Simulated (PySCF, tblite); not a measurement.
# C₆H₁₁PSe: geometry, infrared bands and NMR shifts

Aim: predict the infrared bands and NMR shifts of C₆H₁₁PSe (`CC1=C(C)[P@@H](=[Se])CC1`).

Programs: tblite 0.8.0 and PySCF 2.14.0, with density-fitted response routines of our own. Each step states its level of theory. These are calculated values for one molecule in the gas phase, unless marked as measured. Atoms are numbered from 0 throughout.

## Step 1: The starting structure

19 atoms, charge 0, multiplicity 1; geometry from: force field or distance geometry start.

Bonds of the start (Å): C0–C1 1.51, C1–C2 1.32, C2–C3 1.49, C2–P4 1.82, P4–Se5 1.89, P4–C6 1.82, C6–C7 1.50, C7–C1 1.46, C0–H8 1.11, C0–H9 1.10, C0–H10 1.14, C3–H11 1.09, C3–H12 1.13, C3–H13 1.10, P4–H14 1.43, C6–H15 1.09, C6–H16 1.11, C7–H17 1.11, C7–H18 1.13.

## Step 2: Optimising the geometry with GFN2-xTB

The job: settings as JSON, then the geometry in Å.

```
{"job": {"kind": "relax", "xc": "GFN2-xTB", "basis": "xTB"}, "charge": 0, "multiplicity": 1}
C      0.373300     2.160400     0.081000
C     -0.138800     0.739400     0.052300
C      0.643500    -0.296100    -0.166200
C      2.100800    -0.371100    -0.468200
P     -0.377000    -1.801800    -0.089700
Se     0.574700    -3.407400     0.189900
C     -1.631900    -0.965400     0.932100
C     -1.529300     0.390100     0.308200
H      0.320400     2.567900     1.108900
H      1.409400     2.214600    -0.280100
H     -0.326400     2.792900    -0.554600
H      2.739400     0.069100     0.298500
H      2.413000    -1.452500    -0.507600
H      2.294200     0.080400    -1.451200
H     -0.994500    -1.862900    -1.383100
H     -2.605300    -1.451200     0.904400
H     -1.178500    -0.941100     1.949700
H     -2.159300     0.425500    -0.609900
H     -1.937500     1.118400     1.066400
```

On the command line:

```sh
OMP_NUM_THREADS=1 python probes_run.py task.json out
```

This one command runs all jobs of the session in turn.

**Question.** This job is followed by: GFN2-xTB harmonic vibrations, gas phase; GIAO PBE0/pcSseg-1 NMR shielding, non-relativistic, gas phase. Predict these results of the whole session: strongest single infrared mode (GFN2-xTB); zero-point energy (GFN2-xTB); ¹³C shifts against TMS (PBE0/pcSseg-1); ¹H shifts against TMS (PBE0/pcSseg-1, means over atoms taken as alike); ³¹P shifts against H3PO4 (PBE0/pcSseg-1); ⁷⁷Se shifts against Me2Se (PBE0/pcSseg-1).

The runs gave:

| quantity | value |
| --- | --- |
| strongest single infrared mode (GFN2-xTB) | 2156 cm⁻¹, 250 km/mol |
| zero-point energy (GFN2-xTB) | 95.2 kcal/mol |
| ¹³C shifts against TMS (PBE0/pcSseg-1) | 156.9, 134.2, 38.6, 37.6, 19.7, 11.0 ppm |
| ¹H shifts against TMS (PBE0/pcSseg-1, means over atoms taken as alike) | 7.97, 2.56, 2.51, 2.46, 2.08, 1.94, 1.93 ppm |
| ³¹P shifts against H3PO4 (PBE0/pcSseg-1) | 30.0 ppm |
| ⁷⁷Se shifts against Me2Se (PBE0/pcSseg-1) | -452 ppm |

Relaxing lowered the energy by 1.093 eV in 97 steps; the close pair that moved most is P4–Se5, from 1.887 to 2.077 Å. No mode is imaginary among the 51: a minimum at this level. The strongest single mode, at 2156 cm⁻¹, moves mainly H14. Unscaled tight-binding wavenumbers are off by several per cent, some by more. Its intensities can rank the bands wrongly. At PBE0/pcSseg-1: Shielding is most anisotropic at P4 (span 327 ppm, paramagnetic term -676 ppm). Spin-orbit coupling is left out, which matters for shieldings and couplings at and beside the heavy atoms.

Wall-clock with 19 atoms in the input: PBE0/pcSseg-1 NMR shielding in PySCF, 46 s, on one thread of Arm Neoverse V1. The hosts were shared with other jobs, which can slow a run.
